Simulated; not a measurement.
# Cs2PdC2: one candidate structure

Aim: relax Cs2PdC2 from this start, ThCr2Si2 type (I4/mmm, No. 139), and see where it ends.

Computed with an electronic-structure code (DFT PBE, scalar-relativistic, plane waves, PAW, unless a step's input says otherwise).

## 1. Starting point

It takes space group I4/mmm (No. 139, tetragonal). The conventional cell has a = 4.785 Å, b = 4.785 Å, c = 12.556 Å, α = 90.00°, β = 90.00°, γ = 90.00°. Around Cs (site symmetry 4mm) lie 4 C at 2.85 Å and 1 Cs at 3.16 Å. Pd (site symmetry 4/mmm) is surrounded by 8 Cs at 3.74 Å and 8 C at 3.95 Å. 

Coordinates:

```xyz
5
Lattice="-2.3927 2.3927 6.2779 2.3927 -2.3927 6.2779 2.3927 2.3927 -6.2779" Properties=species:S:1:pos:R:3 pbc="T T T"
Cs    0.0000    0.0000    7.8599
Cs    0.0000    0.0000    4.6959
Pd    0.0000    0.0000    0.0000
C     2.3927    0.0000    3.1389
C     0.0000    2.3927    3.1389
```

## 2. Quick check of gap, pressure and forces

File input.yaml:

```yaml
crystal:
  lattice:
    - [-2.3927007993, 2.3927007993, 6.2778783348]
    - [2.3927007993, -2.3927007993, 6.2778783348]
    - [2.3927007993, 2.3927007993, -6.2778783348]
  atoms:
    - { symbol: Cs, position: [0.626, 0.626, 0.0] }
    - { symbol: Cs, position: [0.374, 0.374, 0.0] }
    - { symbol: Pd, position: [0.0, 0.0, 0.0] }
    - { symbol: C, position: [0.25, 0.75, 0.5] }
    - { symbol: C, position: [0.75, 0.25, 0.5] }
basis:
  ecutwfc: 420
kpoints:
  mp_grid: { grid: [6, 6, 6] }
hamiltonian:
  xc: pbe
scf:
  occupations: { method: gaussian, width: 0.1 }
  lower_state_search: "off"
output:
  forces: true
  stress: true
  eigenvalues: true
```

Command:

```
dft run input.yaml --threads 1 --pin off --max-ram 2560MiB --backend cpu --events-out ev --progress --plain --runs-dir out
```

Standard output, shortened:

```text
Warning: RAYON_NUM_THREADS=1 ignored (pool sized by the plan → 1); use --threads N
[...]
Pseudopotentials: kind: paw
Pseudopotential: Cs, paw, valence charge 9, recommended cutoff 420 eV (normal), Cs.paw
Pseudopotential: Pd, paw, valence charge 18, recommended cutoff 420 eV (normal), Pd.paw
Pseudopotential: C, paw, valence charge 4, recommended cutoff 420 eV (normal), C.paw
Functional definition: PBE
[...]
Crystal: 5 atoms, lattice volume = 143.764 Å³
Basis set: ecut = 420 eV, 2773 PW (Γ), FFT grids on a1+a3, a2+a3, a3, exchange–correlation on 64×64×96 points (8 copies of the dense FFT grid, shifted against one another)
Bands: 27, of which v1, the nominal top of the filled ones, is band 22 counted from 1 (21 counted from 0)
[...]
SCF converged after 8 iterations
Free energy (F): -18801.829150 eV
[...]
E sigma→0 (E₀):  -18801.805956 eV
Entropy (-TS):   -0.046389 eV (-9.278 meV/atom)
Fermi energy:    5.655715 eV
[...]
--- Forces (eV/Å), atoms counted from 1 ---
  atom   1  Cs     0.00000000     0.00000000     0.15980435
  atom   2  Cs    -0.00000000     0.00000000    -0.15980435
  atom   3  Pd     0.00000000     0.00000000     0.00000000
  atom   4  C      0.00000000     0.00000000     0.00000000
  atom   5  C     -0.00000000     0.00000000     0.00000000
[...]
--- Stress (GPa, compression-positive) ---
       -0.076682       0.000000       0.000000
        0.000000      -0.076682       0.000000
       -0.000000      -0.000000       6.160494
  P = ⅓ Tr σ = 2.0024 GPa (20.024 kbar)
--- Band table (eV; the first three rows and the last of 30) ---
[... band rows left out ...]
[...]
```

It took 7.9 s on 1 thread of Arm Neoverse V1, shared host; peak memory 0.42 GiB.

Read-out: pressure 2.0 GPa, largest force 0.16 eV/Å, gap on this mesh none (metal). By this gap the next run takes a mesh of 12×12×12.

[end of part 1 of 3]
